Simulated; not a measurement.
# IrRu: a trial structure relaxed, part 2 of 2

Aim: relax IrRu from this start, AuCd (B19) type (Pmma, No. 51), and see where it ends.

DFT PBE, scalar-relativistic, plane waves, PAW. Earlier steps stand in the parts before.

## (4) Full relaxation

Contents of input.yaml:

```yaml
crystal:
  lattice:
    - [4.3481650243, 0.0, 0.0]
    - [0.0, 2.7495400217, 0.0]
    - [0.0, 0.0, 4.73427424]
  atoms:
    - { symbol: Ru, position: [0.75, 0.5, 0.1640953707] }
    - { symbol: Ru, position: [0.25, 0.5, 0.8359046293] }
    - { symbol: Ir, position: [0.75, 0.0, 0.667680559] }
    - { symbol: Ir, position: [0.25, 0.0, 0.332319441] }
basis:
  ecutwfc: 420
kpoints:
  mp_grid: { grid: [10, 16, 10] }
hamiltonian:
  xc: pbe
scf:
  occupations: { method: gaussian, width: 0.1 }
output:
  forces: true
  stress: true
  eigenvalues: true
relax:
  adjacent_minimum: "off"
  f_tol: 0.01
  max_steps: 80
  cell: { stress_tol: 0.05 }
```

The run is started by

```sh
$ dft run input.yaml --threads 1 --pin off --max-ram 2560MiB --backend cpu --events-out ev --progress --plain --runs-dir out
```

The program printed:

```text
Warning: RAYON_NUM_THREADS=1 ignored (pool sized by the plan → 1); use --threads N
Engine: dft, x86_64-unknown-linux-gnu
Pseudopotentials: kind: paw
Pseudopotential: Ru, paw, valence charge 16, recommended cutoff 420 eV (normal), Ru.paw
Pseudopotential: Ir, paw, valence charge 17, recommended cutoff 420 eV (normal), Ir.paw
Functional definition: PBE
  parameter kappa = 0.804
  parameter beta = 0.06672455060314922
  exchange = pbe_x(kappa = kappa, mu = beta*pi^2/3)
  correlation = pbe_c(beta = beta)
Crystal: 4 atoms, lattice volume = 56.600 Å³
Basis set: ecut = 420 eV, 1121 PW (Γ), exchange–correlation on 60×40×64 points (8 copies of the dense FFT grid, shifted against one another)
Bands: 40, of which v1, the nominal top of the filled ones, is band 33 counted from 1 (32 counted from 0)
Symmetry: 8 space group operations
Space group: Pmma (ITA 51), of the structure as read, at distance tolerance 3.8e-5 Å
k-points: 324 of 1600
Non-local potential: Ru, projectors of the file, l = 0: 3, l = 1: 2, l = 2: 2, l = 3: 1
Non-local potential: Ir, projectors of the file, l = 0: 3, l = 1: 2, l = 2: 2, l = 3: 1
PAW form: soft (Blöchl's): semilocal exchange-correlation on the pseudo side does not see the compensation charge
PAW one-centre angular grid: Ru, 590 points (default); XC on 64 Gauss nodes
PAW one-centre angular grid: Ir, 590 points (default); XC on 64 Gauss nodes
Initial density: superposition of atomic densities (neutral atoms: chi_scale 0, normalization atom), corrected by the library's trained network
Initial wavefunctions: pseudopotential atomic-orbital guess
Functional: x = pbe(κ = 0.804, μ = 0.2195149727645171), c = pbe(β = 0.06672455060314922)
SCF iter   1: F=—  HF=-35628.199090 eV  |F-HF|=—  |Δ(HF+E_count)|=         —  Δρ=8.51e-3  dr2=2.88e-2  ethr=1.77e-3  ⟨swp⟩=5.1  Hψ=41686  notcnv=0
preconditioner: auto → Kerker (q_TF=auto, 2.799 Å⁻¹)  [metal: Δε(μ)=0.004 eV  Ē_g=5.949 eV  σ=0.100 eV  W_gap=0.02  n_scr=20 (ndim 8)  ℏωp=28.8 eV  f_vac=0.000  D(μ)=3.95/eV (n_scr^D=42)]
SCF iter   2: F=—  HF=-35628.205078 eV  |F-HF|=—  |Δ(HF+E_count)|=   5.99e-3  Δρ=4.94e-3  dr2=9.54e-3  ethr=4.36e-5  ⟨swp⟩=2.3  Hψ=22903  notcnv=0
SCF iter   3: F=—  HF=-35628.207134 eV  |F-HF|=—  |Δ(HF+E_count)|=   2.06e-3  Δρ=4.52e-4  dr2=1.03e-4  ethr=1.44e-5  ⟨swp⟩=2.4  Hψ=17543  notcnv=0
SCF iter   4: F=—  HF=-35628.207130 eV  |F-HF|=—  |Δ(HF+E_count)|=   3.96e-6  Δρ=1.04e-4  dr2=1.55e-5  ethr=1.56e-7  ⟨swp⟩=2.0  Hψ=21488  notcnv=0
SCF iter   5: F=—  HF=-35628.207142 eV  |F-HF|=—  |Δ(HF+E_count)|=   1.24e-5  Δρ=3.59e-5  dr2=7.26e-7  ethr=2.34e-8  ⟨swp⟩=1.9  Hψ=16022  notcnv=0
SCF iter   6: F=-35628.207142 eV  HF=-35628.207142 eV  |F-HF|=5.12e-9  |Δ(HF+E_count)|=   6.57e-8  Δρ=5.74e-6  dr2=1.69e-8  ethr=1.52e-10  ⟨swp⟩=6.8  Hψ=50786  notcnv=0
SCF 1 converged in 6 iterations: F = -35628.207142 eV  dr2 = 1.69e-8
relax step   1: F+E_penalty+E_count = -35628.20714239 eV  Δ(F+E_penalty+E_count) = +0.000e0 eV  max|allowed force component| = 1.306e-1 eV/Å  Δτ_max = 0.0000 Å  P = -0.586 GPa  Ω = 56.600 Å³  (6 SCF iters, dr2 threshold 1.00e-7 eV, accepted)
Crystal: 4 atoms, lattice volume = 56.303 Å³
Basis set: ecut = 420 eV, 1113 PW (Γ), exchange–correlation on 60×40×64 points (8 copies of the dense FFT grid, shifted against one another)
Initial density: handed on by an earlier stage of this run
Initial wavefunctions: those handed on with the density
iter 1 solved again at ethr=1.49e-6 eV; its pass at ethr=3.10e-3 eV (dr2=9.81e-4 eV) is discarded
SCF iter   1: F=—  HF=-35628.207036 eV  |F-HF|=—  |Δ(HF+E_count)|=         —  Δρ=1.64e-3  dr2=9.52e-4  ethr=1.49e-6  ⟨swp⟩=2.0  Hψ=64160  notcnv=0
preconditioner: auto → Kerker (q_TF=auto, 2.802 Å⁻¹)  [metal: Δε(μ)=0.000 eV  Ē_g=5.992 eV  σ=0.100 eV  W_gap=0.00  n_scr=20 (ndim 8)  ℏωp=28.9 eV  f_vac=0.000  D(μ)=3.88/eV (n_scr^D=42)]
SCF iter   2: F=—  HF=-35628.206971 eV  |F-HF|=—  |Δ(HF+E_count)|=   6.56e-5  Δρ=9.46e-4  dr2=3.52e-4  ethr=1.44e-6  ⟨swp⟩=1.0  Hψ=12960  notcnv=0
SCF iter   3: F=—  HF=-35628.206942 eV  |F-HF|=—  |Δ(HF+E_count)|=   2.83e-5  Δρ=1.18e-4  dr2=8.26e-6  ethr=5.33e-7  ⟨swp⟩=1.1  Hψ=13375  notcnv=0
iter 4 did not close the SCF: its close was put off for the readings that it lacked (scf_convergence_deferred on its scf_iter line)
SCF iter   4: F=-35628.206941 eV  HF=-35628.206941 eV  |F-HF|=6.18e-8  |Δ(HF+E_count)|=   1.22e-6  Δρ=2.51e-5  dr2=1.96e-7  ethr=1.25e-8  ⟨swp⟩=2.0  Hψ=18268  notcnv=0
iter 5 did not close the SCF: its close was put off for the readings that it lacked (scf_convergence_deferred on its scf_iter line)
SCF iter   5: F=-35628.206941 eV  HF=-35628.206941 eV  |F-HF|=1.12e-8  |Δ(HF+E_count)|=   1.12e-9  Δρ=4.17e-6  dr2=1.79e-8  ethr=2.96e-10  ⟨swp⟩=2.5  Hψ=21701  notcnv=0
SCF iter   6: F=-35628.206941 eV  HF=-35628.206941 eV  |F-HF|=1.10e-9  |Δ(HF+E_count)|=   1.16e-9  Δρ=1.65e-6  dr2=1.84e-9  ethr=2.71e-11  ⟨swp⟩=1.9  Hψ=36223  notcnv=0
SCF 2 converged in 6 iterations: F = -35628.206941 eV  dr2 = 1.84e-9
relax step   2: F+E_penalty+E_count = -35628.20694113 eV  Δ(F+E_penalty+E_count) = +2.013e-4 eV  max|allowed force component| = 4.369e-2 eV/Å  Δτ_max = 0.0081 Å  P = +1.181 GPa  Ω = 56.303 Å³  energy of the carried Pulay correction = +1.415e-4 eV  (6 SCF iters, dr2 threshold 4.00e-7 eV, rejected (line search))
Crystal: 4 atoms, lattice volume = 56.503 Å³
Basis set: ecut = 420 eV, 1129 PW (Γ), exchange–correlation on 60×40×64 points (8 copies of the dense FFT grid, shifted against one another)
iter 1 solved again at ethr=3.37e-7 eV; its pass at ethr=3.10e-3 eV (dr2=2.22e-4 eV) is discarded
SCF iter   1: F=—  HF=-35628.210605 eV  |F-HF|=—  |Δ(HF+E_count)|=         —  Δρ=7.29e-4  dr2=2.30e-4  ethr=3.37e-7  ⟨swp⟩=2.3  Hψ=64114  notcnv=0
preconditioner: auto → Kerker (q_TF=auto, 2.800 Å⁻¹)  [metal: Δε(μ)=0.001 eV  Ē_g=5.960 eV  σ=0.100 eV  W_gap=0.01  n_scr=20 (ndim 8)  ℏωp=28.8 eV  f_vac=0.000  D(μ)=3.93/eV (n_scr^D=42)]
SCF iter   2: F=—  HF=-35628.210586 eV  |F-HF|=—  |Δ(HF+E_count)|=   1.90e-5  Δρ=4.24e-4  dr2=8.38e-5  ethr=3.37e-7  ⟨swp⟩=1.0  Hψ=12960  notcnv=0
SCF iter   3: F=—  HF=-35628.210586 eV  |F-HF|=—  |Δ(HF+E_count)|=   3.16e-7  Δρ=5.29e-5  dr2=1.38e-6  ethr=1.27e-7  ⟨swp⟩=2.1  Hψ=18079  notcnv=0
SCF iter   4: F=—  HF=-35628.210589 eV  |F-HF|=—  |Δ(HF+E_count)|=   2.73e-6  Δρ=9.35e-6  dr2=3.60e-8  ethr=2.09e-9  ⟨swp⟩=2.0  Hψ=17898  notcnv=0
SCF iter   5: F=—  HF=-35628.210589 eV  |F-HF|=—  |Δ(HF+E_count)|=  9.31e-10  Δρ=1.79e-6  dr2=1.55e-9  ethr=5.45e-11  ⟨swp⟩=2.4  Hψ=21323  notcnv=0
SCF iter   6: F=—  HF=-35628.210589 eV  |F-HF|=—  |Δ(HF+E_count)|=  8.73e-11  Δρ=3.66e-7  dr2=1.17e-10  ethr=2.35e-12  ⟨swp⟩=2.3  Hψ=20378  notcnv=0
SCF iter   7: F=-35628.210589 eV  HF=-35628.210589 eV  |F-HF|=1.46e-11  |Δ(HF+E_count)|=  7.28e-12  Δρ=1.06e-7  dr2=6.88e-12  ethr=1.00e-12  ⟨swp⟩=4.1  Hψ=43285  notcnv=0
SCF 3 converged in 7 iterations: F = -35628.210589 eV  dr2 = 6.88e-12
relax step   3: F+E_penalty+E_count = -35628.21058891 eV  Δ(F+E_penalty+E_count) = -3.447e-3 eV  max|allowed force component| = 9.682e-3 eV/Å  Δτ_max = 0.0064 Å  P = -0.029 GPa  Ω = 56.503 Å³  energy of the carried Pulay correction = +4.648e-5 eV  (7 SCF iters, accepted)
Crystal: 4 atoms, lattice volume = 56.495 Å³
iter 1 solved again at ethr=4.23e-9 eV; its pass at ethr=3.10e-3 eV (dr2=2.79e-6 eV) is discarded
SCF iter   1: F=—  HF=-35628.210589 eV  |F-HF|=—  |Δ(HF+E_count)|=         —  Δρ=6.79e-5  dr2=2.65e-6  ethr=4.23e-9  ⟨swp⟩=2.1  Hψ=51509  notcnv=0
preconditioner: auto → Kerker (q_TF=auto, 2.800 Å⁻¹)  [metal: Δε(μ)=0.001 eV  Ē_g=5.962 eV  σ=0.100 eV  W_gap=0.00  n_scr=20 (ndim 8)  ℏωp=28.8 eV  f_vac=0.000  D(μ)=3.93/eV (n_scr^D=42)]
SCF iter   2: F=—  HF=-35628.210601 eV  |F-HF|=—  |Δ(HF+E_count)|=   1.14e-5  Δρ=3.92e-5  dr2=9.29e-7  ethr=4.01e-9  ⟨swp⟩=1.0  Hψ=12960  notcnv=0
SCF iter   3: F=—  HF=-35628.210600 eV  |F-HF|=—  |Δ(HF+E_count)|=   1.48e-7  Δρ=5.46e-6  dr2=3.68e-8  ethr=1.41e-9  ⟨swp⟩=2.2  Hψ=18457  notcnv=0
iter 4 did not close the SCF: its close was put off for the readings that it lacked (scf_convergence_deferred on its scf_iter line)
SCF iter   4: F=-35628.210600 eV  HF=-35628.210600 eV  |F-HF|=1.05e-9  |Δ(HF+E_count)|=   7.74e-9  Δρ=1.52e-6  dr2=1.59e-9  ethr=5.58e-11  ⟨swp⟩=2.0  Hψ=18223  notcnv=0
iter 5 did not close the SCF: its close was put off for the readings that it lacked (scf_convergence_deferred on its scf_iter line)
SCF iter   5: F=-35628.210600 eV  HF=-35628.210600 eV  |F-HF|=1.24e-10  |Δ(HF+E_count)|=  3.35e-10  Δρ=4.00e-7  dr2=1.67e-10  ethr=2.42e-12  ⟨swp⟩=2.0  Hψ=20720  notcnv=0
SCF iter   6: F=-35628.210600 eV  HF=-35628.210600 eV  |F-HF|=7.28e-12  |Δ(HF+E_count)|=  3.64e-11  Δρ=8.48e-8  dr2=5.81e-12  ethr=1.00e-12  ⟨swp⟩=1.9  Hψ=30800  notcnv=0
SCF 4 converged in 6 iterations: F = -35628.210600 eV  dr2 = 5.81e-12
relax step   4: F+E_penalty+E_count = -35628.21060045 eV  Δ(F+E_penalty+E_count) = -1.155e-5 eV  max|allowed force component| = 1.595e-3 eV/Å  Δτ_max = 0.0006 Å  P = +0.015 GPa  Ω = 56.495 Å³  energy of the carried Pulay correction = +5.017e-5 eV  (6 SCF iters, dr2 threshold 1.10e-8 eV, accepted)
Initial wavefunctions: pseudopotential atomic-orbital guess (no wavefunctions were taken with the density)
iter 1 solved again at ethr=3.51e-8 eV; its pass at ethr=3.10e-3 eV (dr2=2.32e-5 eV) is discarded
SCF iter   1: F=—  HF=-35628.210538 eV  |F-HF|=—  |Δ(HF+E_count)|=         —  Δρ=2.71e-5  dr2=2.85e-8  ethr=3.51e-8  ⟨swp⟩=3.2  Hψ=78761  notcnv=0
SCF iter   2: F=—  HF=-35628.210552 eV  |F-HF|=—  |Δ(HF+E_count)|=   1.38e-5  Δρ=1.35e-5  dr2=6.07e-9  ethr=4.32e-11  ⟨swp⟩=2.4  Hψ=23802  notcnv=0
SCF iter   3: F=—  HF=-35628.210552 eV  |F-HF|=—  |Δ(HF+E_count)|=   1.28e-7  Δρ=1.44e-6  dr2=1.53e-10  ethr=9.20e-12  ⟨swp⟩=2.5  Hψ=23984  notcnv=0
iter 4 did not close the SCF: its close was put off for the readings that it lacked (scf_convergence_deferred on its scf_iter line)
SCF iter   4: F=-35628.210552 eV  HF=-35628.210552 eV  |F-HF|=7.28e-12  |Δ(HF+E_count)|=   1.17e-9  Δρ=2.40e-7  dr2=9.85e-12  ethr=1.00e-12  ⟨swp⟩=1.0  Hψ=12960  notcnv=0
iter 5 did not close the SCF: its close was put off for the readings that it lacked (scf_convergence_deferred on its scf_iter line)
SCF iter   5: F=-35628.210552 eV  HF=-35628.210552 eV  |F-HF|=0.00e0  |Δ(HF+E_count)|=  1.46e-11  Δρ=3.06e-8  dr2=1.93e-13  ethr=1.00e-12  ⟨swp⟩=1.0  Hψ=12960  notcnv=0
iter 6 did not close the SCF: its close was put off for the readings that it lacked (scf_convergence_deferred on its scf_iter line)
SCF iter   6: F=-35628.210552 eV  HF=-35628.210552 eV  |F-HF|=7.28e-12  |Δ(HF+E_count)|=  7.28e-12  Δρ=5.52e-9  dr2=9.45e-15  ethr=1.00e-12  ⟨swp⟩=1.0  Hψ=12960  notcnv=0
iter 7 did not close the SCF: its close was put off for the readings that it lacked (scf_convergence_deferred on its scf_iter line)
SCF iter   7: F=-35628.210552 eV  HF=-35628.210552 eV  |F-HF|=0.00e0  |Δ(HF+E_count)|=  7.28e-12  Δρ=1.68e-9  dr2=1.64e-15  ethr=1.00e-12  ⟨swp⟩=1.0  Hψ=12960  notcnv=0
SCF iter   8: F=-35628.210552 eV  HF=-35628.210552 eV  |F-HF|=0.00e0  |Δ(HF+E_count)|=  1.46e-11  Δρ=4.55e-10  dr2=6.48e-17  ethr=1.00e-12  ⟨swp⟩=2.0  Hψ=27864  notcnv=0
SCF 5 converged in 8 iterations: F = -35628.210552 eV  dr2 = 6.48e-17
relax step   5: F+E_penalty+E_count = -35628.21055172 eV  Δ(F+E_penalty+E_count) = +4.874e-5 eV  max|allowed force component| = 1.620e-3 eV/Å  Δτ_max = 0.0000 Å  P = +0.016 GPa  Ω = 56.495 Å³  stress off target by 2.05e-2 GPa  SCF on the basis re-selected at this cell (its energy is not comparable with the rows above)  (8 SCF iters)
basis re-selected at this cell: Δ(F+E_penalty+E_count) = +4.874e-5 eV, ΔP = +0.001 GPa vs the last step (what re-selecting the basis moved, of the pressure what is left beyond the Pulay correction that the steps carried, after the strain that the cell walked since its last selection, with what the two solves' SCF thresholds leave and, on support functions, any second-order correction that the steps lacked; it is no measure of the basis error at this ecutwfc). This SCF's stress stands 2.05e-2 GPa from its target on what of the cell is left free (relax.cell.stress_tol is 5.00e-2 GPa) and its largest allowed force component is 1.62e-3 eV/Å (relax.f_tol is 1.00e-2 eV/Å): within both
SCF converged after 8 iterations
Free energy (F): -35628.210552 eV
Harris-Foulkes:  -35628.210552 eV  (|F-HF|=0.00e0)
Internal energy: -35628.190898 eV  (E = F + TS)
E sigma→0 (E₀):  -35628.200725 eV
Entropy (-TS):   -0.019654 eV (-4.913 meV/atom)
Fermi energy:    24.259038 eV
--- Per-component energies (eV) ---
  E_band       = -305.606441
  E_kinetic    = 2271.124961
  E_local      = -4725.900693  (includes V_loc(G=0)·N_el)
  E_nonlocal   = 831.315830
  E_hartree    = 1651.152650
  E_xc         = -916.517475
  E_vxc        = -1077.987058  (∫ρ·V_xc dr)
  E_paw        = -25367.903494  (= ΣΔE_a)
  E_vpaw       = -906.464558  (= ΣTr[D̂ρ^β])
  E_aug_tail   = -0.000224  (compensation charges beyond the density's cutoff)
  E_ewald      = -9371.462453
  E_smearing   = -0.019654  (= −TS)
  E_closure    = 0.000000  (closes the sum)
  Σ components = -35628.210552   (vs F -35628.210552, Δ=0.00e0)
--- Forces (eV/Å), atoms counted from 1 ---
  atom   1  Ru    -0.00000000    -0.00000000     0.00042309
  atom   2  Ru     0.00000000     0.00000000    -0.00042309
  atom   3  Ir    -0.00000000    -0.00000000    -0.00161979
  atom   4  Ir     0.00000000     0.00000000     0.00161979
  max |Σ_I F_I| component: 0.00e0 eV/Å
--- Stress (GPa, compression-positive) ---
        0.013989       0.000000      -0.000000
        0.000000       0.020461      -0.000000
       -0.000000      -0.000000       0.014516
  P = ⅓ Tr σ = 0.0163 GPa (0.163 kbar)
--- Band table (eV; the first three rows and the last of 324) ---
  k-point 0: bands = ["-68.5723", "-68.5477", "-48.9823", "-48.9227", "-25.6228", "-25.4894", "-25.3574", "-25.3384", "-25.2437", "-25.2015", "-19.1480", "-19.0063", "-18.8482", "-18.8075", "-18.6924", "-18.6463", "14.5488", "17.0045", "17.4364", "17.9393", "18.0671", "20.6026", "21.0276", "21.0308", "21.0692", "21.4425", "21.6875", "21.7070", "21.7478", "22.0683", "22.2391", "22.2934", "24.4939", "24.8917", "24.8979", "25.1711", "25.5960", "25.6362", "27.5745", "29.1261"]
  k-point 1: bands = ["-68.5723", "-68.5477", "-48.9823", "-48.9227", "-25.6223", "-25.4881", "-25.3567", "-25.3389", "-25.2435", "-25.2016", "-19.1481", "-19.0076", "-18.8507", "-18.8073", "-18.6927", "-18.6462", "14.6378", "17.0626", "17.4776", "17.9432", "18.1344", "20.6322", "20.7651", "21.1056", "21.2695", "21.4604", "21.5721", "21.6910", "21.7760", "22.0294", "22.1818", "22.2086", "23.6847", "24.9341", "25.0404", "25.4473", "25.6280", "25.8274", "26.7369", "30.0891"]
  k-point 2: bands = ["-68.5723", "-68.5477", "-48.9823", "-48.9228", "-25.6210", "-25.4847", "-25.3549", "-25.3401", "-25.2429", "-25.2019", "-19.1486", "-19.0111", "-18.8574", "-18.8070", "-18.6936", "-18.6460", "14.8959", "17.2001", "17.5993", "17.9554", "18.3342", "20.4283", "20.7196", "21.1284", "21.3266", "21.4858", "21.5557", "21.5851", "21.9125", "21.9173", "21.9791", "22.0256", "22.9500", "24.6709", "25.0289", "25.0532", "25.5706", "25.6027", "27.0103", "31.5286"]
  k-point 323: bands = ["-68.5404", "-68.5404", "-48.9066", "-48.9066", "-25.6110", "-25.6110", "-25.5346", "-25.5346", "-25.2829", "-25.2829", "-19.1125", "-19.1125", "-19.0527", "-19.0527", "-18.7728", "-18.7728", "17.3084", "17.3084", "17.4030", "17.4030", "19.0376", "19.0376", "19.0746", "19.0746", "22.4083", "22.4083", "22.7565", "22.7565", "23.8398", "23.8398", "24.0245", "24.0245", "25.3696", "25.3696", "25.4875", "25.4875", "26.7390", "26.7390", "26.8632", "26.8632"]
--- Relaxed structure (4 steps of the walk, 3 accepted, 1 SCFs on fresh bases) ---
  F+E_penalty+E_count = -35628.21055172 eV   max|allowed force component| = 1.620e-3 eV/Å   (the final SCF, on the basis selected at the relaxed cell)
  cell:  # Å, volume = 56.4949 Å³
    - [4.347307307448342, 0.0, 0.0]
    - [0.0, 2.7365017385195927, 0.0]
    - [0.0, 0.0, 4.7489011943279404]
  atoms:
    - { symbol: Ru, position: [0.7500000000000001, 0.5000000000000001, 0.16555624912695735] }
    - { symbol: Ru, position: [0.25, 0.5000000000000001, 0.8344437508730428] }
    - { symbol: Ir, position: [0.7500000000000001, 0.0, 0.6676141044669651] }
    - { symbol: Ir, position: [0.25, 0.0, 0.33238589553303505] }
```

It took 78 s on 1 thread of Intel Xeon 6975P-C (Granite Rapids), shared host; peak memory 0.79 GiB.

Step by step:

| step | energy from step 1 (eV/cell) | largest force component (eV/Å) | pressure (GPa) | volume (Å³) |
| --- | --- | --- | --- | --- |
| 1 | 0.0000 | 0.1306 | -0.59 | 56.60 |
| 2 | 0.0002 | 0.0437 | 1.18 | 56.30 |
| 3 | -0.0034 | 0.0097 | -0.03 | 56.50 |
| 4 | -0.0035 | 0.0016 | 0.02 | 56.49 |
| 5 | -0.0034 | 0.0016 | 0.02 | 56.49 |

Step 1 is the start. Step 5 repeats the geometry before it on a plane-wave basis chosen anew for that cell, so its energy need not be comparable with the rows above. Step 2 was tried and not accepted.

|  | before | after | change |
| --- | --- | --- | --- |
| a (Å) | 4.348 | 4.347 | 0.0 % |
| b (Å) | 2.750 | 2.737 | -0.5 % |
| c (Å) | 4.734 | 4.749 | +0.3 % |
| volume (Å³/atom) | 14.15 | 14.12 | -0.2 % |
| shortest distance (Å) | 2.672 | 2.683 | +0.4 % |
| space group (0.01 Å) | Pmma | Pmma | same |

The run keeps the 8 symmetry operations of the start, so it could not have lowered the symmetry.

## (5) Results

The summary covers parts 1 to 2. Changes of volume or cell count from the first structure of part 1.

Formation energies count from the elements, computed with the same settings in runs not shown here.

| quantity | value |
| --- | --- |
| cell | a = 4.347 Å, b = 2.737 Å, c = 4.749 Å, α = 90.00°, β = 90.00°, γ = 90.00° |
| space group | Pmma (No. 51) |
| volume | 14.12 Å³/atom |
| gap on the mesh | none (metal) |
| formation energy from the elements | -0.049 eV/atom |

The space group stayed Pmma, and from the first guess the volume went from 13.96 to 14.12 Å³/atom. With -0.05 eV/atom it lies under the elements, which doesn't yet make it stable against other compounds of them. The runs treat Ir without spin-orbit coupling.
